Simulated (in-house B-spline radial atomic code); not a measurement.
# Sg²⁺: excited configurations

Aim: the energies of several excited configurations of Sg²⁺ above a reference configuration, each from its own self-consistent run.

Program: in-house B-spline radial atomic code version 1. Level of theory: scalar-relativistic (spin-free one-electron X2C) M06-2X, spin-polarised, spherical density, exact exchange averaged over the configuration, Fermi nucleus, basis-set limit. These are calculated values, not measurements, unless marked.

### 1 The system

```
element       : seaborgium (Z = 106)
charge        : +2
electrons     : 104
configuration : [Rn] 5f14 6d3 7s1
Hamiltonian   : scalar-relativistic (X2C)
nucleus       : Fermi, rms radius 5.967 fm
```

The outer shells:

[Rn] 5f14 6d3 7s1
```
[Rn] core
5f [↑↓][↑↓][↑↓][↑↓][↑↓][↑↓][↑↓]
6d [↑ ][↑ ][↑ ][  ][  ]
7s [↑ ]
```

Where spins are not typed, each open shell is filled with up spins first.

### 2 The reference configuration

Settings, as recorded:

```ini
Z = 106
electrons = 104.0
configuration = [Rn] 5f14 6d3 7s1
hamiltonian = x2c
method = m062x
spin_polarised = True
nucleus = fermi
rms_radius = 5.966643181944908
mass_number = 269
atomic_mass = 269.128495
speed_of_light = 137.035999084
exact_exchange = averaged over the configuration
```

Started as:

```bash
> python run_scf.py task.json out
```

task.json lists these runs, among others, and the program works through them in turn.

The program writes no log. Results of the run, from its result record (rounded, main fields):

```text
status: converged
warnings: ["states collapsed into the nucleus by a negative tau potential were left out of the aufbau"]
scf [iteration, energy, orbital gradient]:
  - [1, -40534.6780292, 0.403]
  - [2, -40534.7155064, 0.00538]
  - [3, -40534.716334, 0.00259]
  - [4, -40534.716382, 0.00239]
  - [5, -40534.7164041, 0.00179]
  - [6, -40534.7164142, 0.00134]
  - [7, -40534.716424, 0.00119]
  - [8, -40534.7164328, 0.0012]
  - [9, -40534.7164386, 0.00108]
  - [10, -40534.7164509, 0.00128]
  - [11, -40534.7164528, 0.000632]
  - [12, -40534.7164531, 0.000569]
  - [13, -40534.7164566, 0.000441]
  - [14, -40534.716457, 0.000444]
  - [15, -40534.7164557, 0.000893]
  - [16, -40534.7164558, 0.000577]
  - [17, -40534.7164556, 0.000542]
  - [18, -40534.7164576, 0.000317]
  - [19, -40534.7164383, 0.00245]
  - [20, -40534.7164397, 0.00282]
  - [21, -40534.7164378, 0.00274]
  - [22, -40534.7163883, 0.0049]
  - [23, -40534.7162332, 0.00449]
  - [24, -40534.716309, 0.00537]
  - [25, -40534.7164386, 0.00272]
  - [26, -40534.7164364, 0.00182]
  - [27, -40534.716457, 0.000512]
  - [28, -40534.7164566, 0.00117]
  - [29, -40534.7164579, 0.000332]
  - [30, -40534.7164477, 0.00107]
  - [31, -40534.7164582, 0.000166]
  - [32, -40534.7164582, 0.00024]
  - [33, -40534.7164583, 2.34e-05]
  - [34, -40534.7164583, 1.82e-05]
  - [35, -40534.7164583, 2.13e-05]
  - [36, -40534.7164583, 9.52e-06]
  - [37, -40534.7164583, 5.81e-06]
  - [38, -40534.7164583, 1.03e-06]
energy [hartree]: {"total": -40534.7164583, "kinetic": 54735.5001766, "nuclear": -109371.098613, "coulomb": 14744.6745336, "exact_exchange": -339.010343583, "xc": -304.782212324}
orbitals [hartree, bohr; first row names the columns]:
  - ["name", "occ", "eps", "<r>", "<r^2>", "<1/r>", "r_max"]
  - ["1s up", 1.0, -6078.1092, 0.0098383, 0.00014491, 198.88, 0.0049303]
  - ["1s down", 1.0, -6078.1081, 0.0098383, 0.00014491, 198.88, 0.0049303]
  - ["2s up", 1.0, -1207.2555, 0.044391, 0.0024153, 48.939, 0.037862]
  - ["2s down", 1.0, -1207.2513, 0.044391, 0.0024153, 48.939, 0.037862]
  - ["2p up", 3.0, -955.0149, 0.043536, 0.0023506, 30.269, 0.033159]
  - ["2p down", 3.0, -955.01134, 0.043536, 0.0023506, 30.269, 0.033159]
  - ["3s up", 1.0, -320.3157, 0.11757, 0.016007, 16.66, 0.10959]
  - ["3s down", 1.0, -320.31297, 0.11757, 0.016007, 16.66, 0.10959]
  - ["3p up", 3.0, -252.03853, 0.12459, 0.018157, 11.832, 0.11518]
  - ["3p down", 3.0, -252.03684, 0.12459, 0.018157, 11.832, 0.11518]
  - ["3d up", 5.0, -200.02523, 0.11582, 0.015681, 10.343, 0.09551]
  - ["3d down", 5.0, -200.02249, 0.11583, 0.015681, 10.343, 0.095512]
  - ["4s up", 1.0, -89.662763, 0.25307, 0.072544, 6.9158, 0.24318]
  - ["4s down", 1.0, -89.657792, 0.25307, 0.072545, 6.9156, 0.24318]
  - ["4p up", 3.0, -67.285038, 0.27759, 0.087713, 5.2838, 0.26536]
  - ["4p down", 3.0, -67.280869, 0.27759, 0.087711, 5.2838, 0.26536]
  - ["4d up", 5.0, -47.662774, 0.28862, 0.095827, 4.6233, 0.26961]
  - ["4d down", 5.0, -47.657116, 0.28863, 0.095835, 4.6231, 0.26962]
  - ["5s up", 1.0, -22.672789, 0.5061, 0.28696, 3.1128, 0.48843]
  - ["5s down", 1.0, -22.664246, 0.50613, 0.28699, 3.1125, 0.48845]
  - ["5p up", 3.0, -15.174567, 0.57619, 0.37338, 2.4495, 0.54856]
  - ["5p down", 3.0, -15.166084, 0.57616, 0.37337, 2.4497, 0.54855]
  - ["4f up", 7.0, -29.34894, 0.27623, 0.088192, 4.2496, 0.22812]
  - ["4f down", 7.0, -29.34633, 0.27622, 0.088187, 4.2497, 0.22812]
  - ["5d up", 5.0, -8.2122784, 0.66494, 0.50241, 2.0238, 0.61169]
  - ["5d down", 5.0, -8.2013162, 0.66492, 0.50232, 2.0236, 0.6118]
  - ["6s up", 1.0, -4.3585127, 1.0887, 1.3244, 1.2882, 1.0026]
  - ["6s down", 1.0, -4.3166998, 1.0804, 1.3016, 1.2977, 1.0016]
  - ["6p up", 3.0, -2.439416, 1.3593, 2.0787, 0.96829, 1.2113]
  - ["6p down", 3.0, -2.3403216, 1.3324, 1.9963, 0.99132, 1.2]
  - ["5f up", 7.0, -1.986475, 0.86578, 0.88924, 1.5144, 0.70523]
  - ["5f down", 7.0, -1.9702061, 0.85848, 0.87122, 1.5237, 0.70427]
  - ["6d up", 3.0, -0.88832551, 2.023, 4.6769, 0.62764, 1.6927]
  - ["7s up", 1.0, -0.9032051, 2.6171, 7.6292, 0.49225, 2.3685]
sum_r [bohr^k]: {"-1": 1109.518, "1": 53.55466, "2": 59.85347}
```

Wall time 3.3 s (1 thread, shared host).

Meta-GGA runs start from a PBE run whose iterations are not counted.

### 3 Configuration [Rn] 5f13 6d3 7s2

The settings differ from step 2 so:

```diff
@@ -2,3 +2,3 @@
 electrons = 104.0
-configuration = [Rn] 5f14 6d3 7s1
+configuration = [Rn] 5f13 6d3 7s2
 hamiltonian = x2c
```

Result record:

```text
status: converged
iterations: 27
energy [hartree]: {"total": -40533.6650212, "kinetic": 54736.2572818, "nuclear": -109336.020108, "coulomb": 14708.9907964, "exact_exchange": -338.364090068, "xc": -304.528901463}
orbitals [hartree, bohr; first row names the columns]:
  - ["name", "occ", "eps", "<r>"]
  - ["1s up", 1.0, -6078.4528, 0.0098383]
  - ["1s down", 1.0, -6078.4535, 0.0098383]
  - ["2s up", 1.0, -1207.6212, 0.044391]
  - ["2s down", 1.0, -1207.6174, 0.044391]
  - ["2p up", 3.0, -955.38057, 0.043537]
  - ["2p down", 3.0, -955.37624, 0.043537]
  - ["3s up", 1.0, -320.70711, 0.11758]
  - ["3s down", 1.0, -320.69756, 0.11757]
  - ["3p up", 3.0, -252.4305, 0.12459]
  - ["3p down", 3.0, -252.41961, 0.12459]
  - ["3d up", 5.0, -200.41675, 0.11583]
  - ["3d down", 5.0, -200.4022, 0.11583]
  - ["4s up", 1.0, -90.048553, 0.25306]
  - ["4s down", 1.0, -90.037333, 0.25306]
  - ["4p up", 3.0, -67.66916, 0.27758]
  - ["4p down", 3.0, -67.658055, 0.27757]
  - ["4d up", 5.0, -48.04642, 0.2886]
  - ["4d down", 5.0, -48.032846, 0.2886]
  - ["5s up", 1.0, -23.0532, 0.50588]
  - ["5s down", 1.0, -23.021212, 0.50572]
  - ["5p up", 3.0, -15.548721, 0.57553]
  - ["5p down", 3.0, -15.505482, 0.57543]
  - ["4f up", 7.0, -29.736467, 0.27619]
  - ["4f down", 7.0, -29.719661, 0.27632]
  - ["5d up", 5.0, -8.5729633, 0.66275]
  - ["5d down", 5.0, -8.5108033, 0.66277]
  - ["6s up", 1.0, -4.6219824, 1.0766]
  - ["6s down", 1.0, -4.567677, 1.0674]
  - ["6p up", 3.0, -2.6456442, 1.3288]
  - ["6p down", 3.0, -2.5287671, 1.3035]
  - ["5f up", 7.0, -2.3051786, 0.84786]
  - ["5f down", 6.0, -2.2623113, 0.84242]
  - ["6d up", 3.0, -0.99848319, 1.9083]
  - ["7s up", 1.0, -0.94827051, 2.5441]
  - ["7s down", 1.0, -0.85514052, 2.7016]
sum_r [bohr^k]: {"-1": 1109.192, "1": 54.5288, "2": 63.916}
energy_minus_base [hartree]: 1.0514371
```

Wall time 2.4 s (1 thread, shared host).

energy_minus_base is the energy less that of the reference run.

### 4 Run with [Rn] 5f14 6d2 6f1 7s1

The settings differ from step 3 so:

```diff
@@ -2,3 +2,3 @@
 electrons = 104.0
-configuration = [Rn] 5f13 6d3 7s2
+configuration = [Rn] 5f14 6d2 6f1 7s1
 hamiltonian = x2c
```

Result record:

```text
status: converged
iterations: 38
energy [hartree]: {"total": -40534.0776336, "kinetic": 54735.0610909, "nuclear": -109343.41833, "coulomb": 14717.7079213, "exact_exchange": -338.786435438, "xc": -304.641880702}
orbitals [hartree, bohr; first row names the columns]:
  - ["name", "occ", "eps", "<r>"]
  - ["1s up", 1.0, -6078.3725, 0.0098383]
  - ["1s down", 1.0, -6078.3709, 0.0098383]
  - ["2s up", 1.0, -1207.5204, 0.044391]
  - ["2s down", 1.0, -1207.5166, 0.044391]
  - ["2p up", 3.0, -955.27954, 0.043536]
  - ["2p down", 3.0, -955.27661, 0.043536]
  - ["3s up", 1.0, -320.57841, 0.11757]
  - ["3s down", 1.0, -320.57571, 0.11757]
  - ["3p up", 3.0, -252.30111, 0.12459]
  - ["3p down", 3.0, -252.29952, 0.12459]
  - ["3d up", 5.0, -200.28791, 0.11582]
  - ["3d down", 5.0, -200.28561, 0.11582]
  - ["4s up", 1.0, -89.924662, 0.25307]
  - ["4s down", 1.0, -89.920159, 0.25307]
  - ["4p up", 3.0, -67.546784, 0.27759]
  - ["4p down", 3.0, -67.543204, 0.27759]
  - ["4d up", 5.0, -47.924048, 0.28862]
  - ["4d down", 5.0, -47.919424, 0.28863]
  - ["5s up", 1.0, -22.934093, 0.50608]
  - ["5s down", 1.0, -22.926193, 0.50612]
  - ["5p up", 3.0, -15.435073, 0.57617]
  - ["5p down", 3.0, -15.428048, 0.57616]
  - ["4f up", 7.0, -29.610661, 0.27623]
  - ["4f down", 7.0, -29.608406, 0.27622]
  - ["5d up", 5.0, -8.4719929, 0.66494]
  - ["5d down", 5.0, -8.4634817, 0.66494]
  - ["6s up", 1.0, -4.6151641, 1.0854]
  - ["6s down", 1.0, -4.5786736, 1.0794]
  - ["6p up", 3.0, -2.674558, 1.3425]
  - ["6p down", 3.0, -2.5958796, 1.3248]
  - ["5f up", 7.0, -2.2443212, 0.86229]
  - ["5f down", 7.0, -2.2319722, 0.85696]
  - ["6d up", 2.0, -1.0845799, 1.922]
  - ["6f up", 1.0, -0.31128256, 5.9297]
  - ["7s up", 1.0, -1.0341011, 2.5065]
sum_r [bohr^k]: {"-1": 1109.258, "1": 57.03616, "2": 91.28163}
energy_minus_base [hartree]: 0.638824669
```

It took 3.4 s on 1 thread, shared host.

### 5 Configuration [Rn] 5f14 6d2 7s1 8s1

The settings differ from step 4 so:

```diff
@@ -2,3 +2,3 @@
 electrons = 104.0
-configuration = [Rn] 5f14 6d2 6f1 7s1
+configuration = [Rn] 5f14 6d2 7s1 8s1
 hamiltonian = x2c
```

Result record:

```text
status: converged
warnings: ["states collapsed into the nucleus by a negative tau potential were left out of the aufbau"]
iterations: 28
energy [hartree]: {"total": -40534.1991459, "kinetic": 54735.3395432, "nuclear": -109346.035973, "coulomb": 14719.9740337, "exact_exchange": -338.838453456, "xc": -304.638296173}
orbitals [hartree, bohr; first row names the columns]:
  - ["name", "occ", "eps", "<r>"]
  - ["1s up", 1.0, -6078.3496, 0.0098383]
  - ["1s down", 1.0, -6078.3476, 0.0098383]
  - ["2s up", 1.0, -1207.4983, 0.044391]
  - ["2s down", 1.0, -1207.4942, 0.044391]
  - ["2p up", 3.0, -955.25729, 0.043536]
  - ["2p down", 3.0, -955.25429, 0.043536]
  - ["3s up", 1.0, -320.55679, 0.11757]
  - ["3s down", 1.0, -320.55382, 0.11757]
  - ["3p up", 3.0, -252.2793, 0.12459]
  - ["3p down", 3.0, -252.27765, 0.12459]
  - ["3d up", 5.0, -200.26606, 0.11582]
  - ["3d down", 5.0, -200.26374, 0.11582]
  - ["4s up", 1.0, -89.903133, 0.25307]
  - ["4s down", 1.0, -89.898327, 0.25307]
  - ["4p up", 3.0, -67.525074, 0.27759]
  - ["4p down", 3.0, -67.521381, 0.27759]
  - ["4d up", 5.0, -47.90232, 0.28862]
  - ["4d down", 5.0, -47.897619, 0.28863]
  - ["5s up", 1.0, -22.913033, 0.50607]
  - ["5s down", 1.0, -22.904568, 0.50613]
  - ["5p up", 3.0, -15.413533, 0.57617]
  - ["5p down", 3.0, -15.406457, 0.57617]
  - ["4f up", 7.0, -29.588907, 0.27623]
  - ["4f down", 7.0, -29.58663, 0.27622]
  - ["5d up", 5.0, -8.4503026, 0.66495]
  - ["5d down", 5.0, -8.4419478, 0.66495]
  - ["6s up", 1.0, -4.5955338, 1.0856]
  - ["6s down", 1.0, -4.5576618, 1.0794]
  - ["6p up", 3.0, -2.6560696, 1.3442]
  - ["6p down", 3.0, -2.5753136, 1.3251]
  - ["5f up", 7.0, -2.2227727, 0.86256]
  - ["5f down", 7.0, -2.2106762, 0.85709]
  - ["6d up", 2.0, -1.0685386, 1.9289]
  - ["7s up", 1.0, -1.0254708, 2.5129]
  - ["8s up", 1.0, -0.42695736, 5.3501]
sum_r [bohr^k]: {"-1": 1109.283, "1": 56.4858, "2": 84.40485}
energy_minus_base [hartree]: 0.517312419
```

Run time: 2.4 s. Hardware: 1 thread, shared host.

### 6 [Xe] 4f14 5d9 5f14 6s2 6p6 6d3 7s2

The settings differ from step 5 so:

```diff
@@ -2,3 +2,3 @@
 electrons = 104.0
-configuration = [Rn] 5f14 6d2 7s1 8s1
+configuration = [Xe] 4f14 5d9 5f14 6s2 6p6 6d3 7s2
 hamiltonian = x2c
```

Result record:

```text
status: converged
warnings: ["states collapsed into the nucleus by a negative tau potential were left out of the aufbau"]
iterations: 28
energy [hartree]: {"total": -40527.4518934, "kinetic": 54729.6212206, "nuclear": -109312.681529, "coulomb": 14697.9668136, "exact_exchange": -337.874270954, "xc": -304.484128056}
orbitals [hartree, bohr; first row names the columns]:
  - ["name", "occ", "eps", "<r>"]
  - ["1s up", 1.0, -6078.6781, 0.0098383]
  - ["1s down", 1.0, -6078.6785, 0.0098383]
  - ["2s up", 1.0, -1207.8379, 0.04439]
  - ["2s down", 1.0, -1207.8228, 0.04439]
  - ["2p up", 3.0, -955.59803, 0.043536]
  - ["2p down", 3.0, -955.57956, 0.043536]
  - ["3s up", 1.0, -320.85099, 0.11757]
  - ["3s down", 1.0, -320.83861, 0.11757]
  - ["3p up", 3.0, -252.57249, 0.12459]
  - ["3p down", 3.0, -252.55999, 0.12458]
  - ["3d up", 5.0, -200.56659, 0.11582]
  - ["3d down", 5.0, -200.54823, 0.11582]
  - ["4s up", 1.0, -90.182134, 0.25305]
  - ["4s down", 1.0, -90.157295, 0.25305]
  - ["4p up", 3.0, -67.801368, 0.27755]
  - ["4p down", 3.0, -67.77607, 0.27756]
  - ["4d up", 5.0, -48.178396, 0.28856]
  - ["4d down", 5.0, -48.144874, 0.28875]
  - ["5s up", 1.0, -23.156306, 0.50549]
  - ["5s down", 1.0, -23.090283, 0.50523]
  - ["5p up", 3.0, -15.639317, 0.57476]
  - ["5p down", 3.0, -15.544021, 0.57475]
  - ["4f up", 7.0, -29.862235, 0.27614]
  - ["4f down", 7.0, -29.842199, 0.27608]
  - ["5d up", 5.0, -8.6479586, 0.66106]
  - ["5d down", 4.0, -8.5944203, 0.66145]
  - ["5f up", 7.0, -2.3537896, 0.84155]
  - ["5f down", 7.0, -2.2863643, 0.83943]
  - ["6s up", 1.0, -4.6425242, 1.0737]
  - ["6s down", 1.0, -4.5869336, 1.0654]
  - ["6p up", 3.0, -2.6546276, 1.3252]
  - ["6p down", 3.0, -2.5412925, 1.3006]
  - ["6d up", 3.0, -0.99980933, 1.9039]
  - ["7s up", 1.0, -0.94937987, 2.5411]
  - ["7s down", 1.0, -0.85730933, 2.6963]
sum_r [bohr^k]: {"-1": 1108.973, "1": 54.57706, "2": 63.91351}
energy_minus_base [hartree]: 7.26456489
```

Wall time 2.5 s (1 thread, shared host).

### 7 The excitation energies

| net move | configuration | 2|M_S|+1 | energy above the reference (eV) | largest <r> (bohr) |
| --- | --- | --- | --- | --- |
| 6d → 8s | [Rn] 5f14 6d2 7s1 8s1 | 5 | 14.077 | 5.35 |
| 6d → 6f | [Rn] 5f14 6d2 6f1 7s1 | 5 | 17.383 | 5.93 |
| 5f → 7s | [Rn] 5f13 6d3 7s2 | 5 | 28.611 | 2.70 |
| 5d → 7s | [Xe] 4f14 5d9 5f14 6s2 6p6 6d3 7s2 | 5 | 197.68 | 2.70 |

The lowest of them is 6d → 8s at 14.077 eV and the highest 5d → 7s at 197.68 eV. 1 of them lies more than 60 % above minus the reference's highest level (24.173 eV), in the range where a state can decay by emitting an electron. These are spherical averages at the typed spins, not spectroscopic levels.

Members of this set that are not shown: 4 did not converge.
